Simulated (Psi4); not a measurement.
# IK (Potassium Iodide): an attempt with Psi4

Aim: a single-point energy of IK (Potassium Iodide).

The calculation is run with Psi4 1.11.

### Step 1. The molecule

IK has 2 atoms, charge 0, and is taken as a singlet. SMILES: `[K][I]`. Geometry: the measured bond length.

Bond lengths: K1–I2 3.048 Å.

### Step 2. The run

File ik.inp:

```
memory 1.6 GB

molecule {
  0 1
  K      0.000000     0.000000     0.000000
  I      0.000000     0.000000     3.047844
  symmetry c1
}

set globals {
  basis def2-SVP
  scf_type df
  soscf true
}

result, w = energy('tpssh', return_wfn=True)
```

The run is started by

```console
$ psi4 -i ik.inp -o ik.out -n 1
```

ik.out:

```text
Psi4 1.11 release

   => Loading Basis Set <=

    Name: DEF2-SVP
    Role: ORBITAL
    Keyword: BASIS

    !!!  WARNING: ECP capability is in beta. Please check occupations closely.  !!!

         ---------------------------------------------------------
                                   SCF
                              RKS Reference
                        1 Threads,   1525 MiB Core
         ---------------------------------------------------------

  ==> Geometry <==

    Molecular point group: c1
    Full point group: C_inf_v

    Geometry (in Angstrom), charge = 0, multiplicity = 1:

       Center              X                  Y                   Z               Mass
    ------------   -----------------  -----------------  -----------------  -----------------
         K            0.000000000000     0.000000000000    -2.331882082605    38.963706486400
         I            0.000000000000     0.000000000000     0.715961917395   126.904471900000

  Running in c1 symmetry.

  Rotational constants: A = ************  B =      0.06087  C =      0.06087 [cm^-1]
  Rotational constants: A = ************  B =   1824.97793  C =   1824.97793 [MHz]
  Nuclear repulsion =   82.471141918106710

  Charge       = 0
  Multiplicity = 1
  Electrons    = 44
  Nalpha       = 22
  Nbeta        = 22

  ==> Algorithm <==

[... 73 lines left out ...]
    Weights Tolerance      =       1.00E-15
[... 36 lines left out ...]
  Minimum eigenvalue in the overlap matrix is 2.7374799908E-02.
  Reciprocal condition number of the overlap matrix is 8.2510361110E-03.
    Using symmetric orthogonalization.

  ==> Pre-Iterations <==

  SCF Guess: Superposition of Atomic Densities via on-the-fly atomic UHF (no occupation information).

   -------------------------
    Irrep   Nso     Nmo
   -------------------------
     A         50      50
   -------------------------
    Total      50      50
   -------------------------

  ==> Iterations <==

                           Total Energy        Delta E     RMS |[F,P]|

   @DF-RKS iter SAD:  -894.48552084377866   -8.94486e+02   0.00000e+00
   @DF-RKS iter   1:  -897.31291330843646   -2.82739e+00   1.16752e-02 ADIIS/DIIS
   @DF-RKS iter   2:  -895.95102768383879    1.36189e+00   2.45111e-02 ADIIS/DIIS
   @DF-RKS iter   3:  -897.54399566847530   -1.59297e+00   2.29260e-03 ADIIS/DIIS

RuntimeError:
Fatal Error: Vx: RKS does not support rotated V builds for MGGA's

Printing out the relevant lines from the Psithon --> Python processed input file:
    """)
    core.IO.set_default_namespace("")
    core.set_global_option("BASIS", "def2-SVP")
    core.set_global_option("SCF_TYPE", "df")
    core.set_global_option("SOSCF", "true")
--> result, w = energy('tpssh', return_wfn=True)

!----------------------------------------------------------------------------------!
!                                                                                  !
! Fatal Error: Vx: RKS does not support rotated V builds for MGGA's                !
!                                                                                  !
!----------------------------------------------------------------------------------!

    Psi4 run time: 0:00:02.14
```

It took 3.6 s on 1 thread of Intel Xeon Platinum 8488C (Sapphire Rapids), shared host; peak memory 0.34 GiB.

### Step 3. What went wrong

The program stopped with an error.

The log says `Fatal Error: Vx: RKS does not support rotated V builds for MGGA's`. To mend it: soscf at its default in place of yes. As typed, the program can't run this.
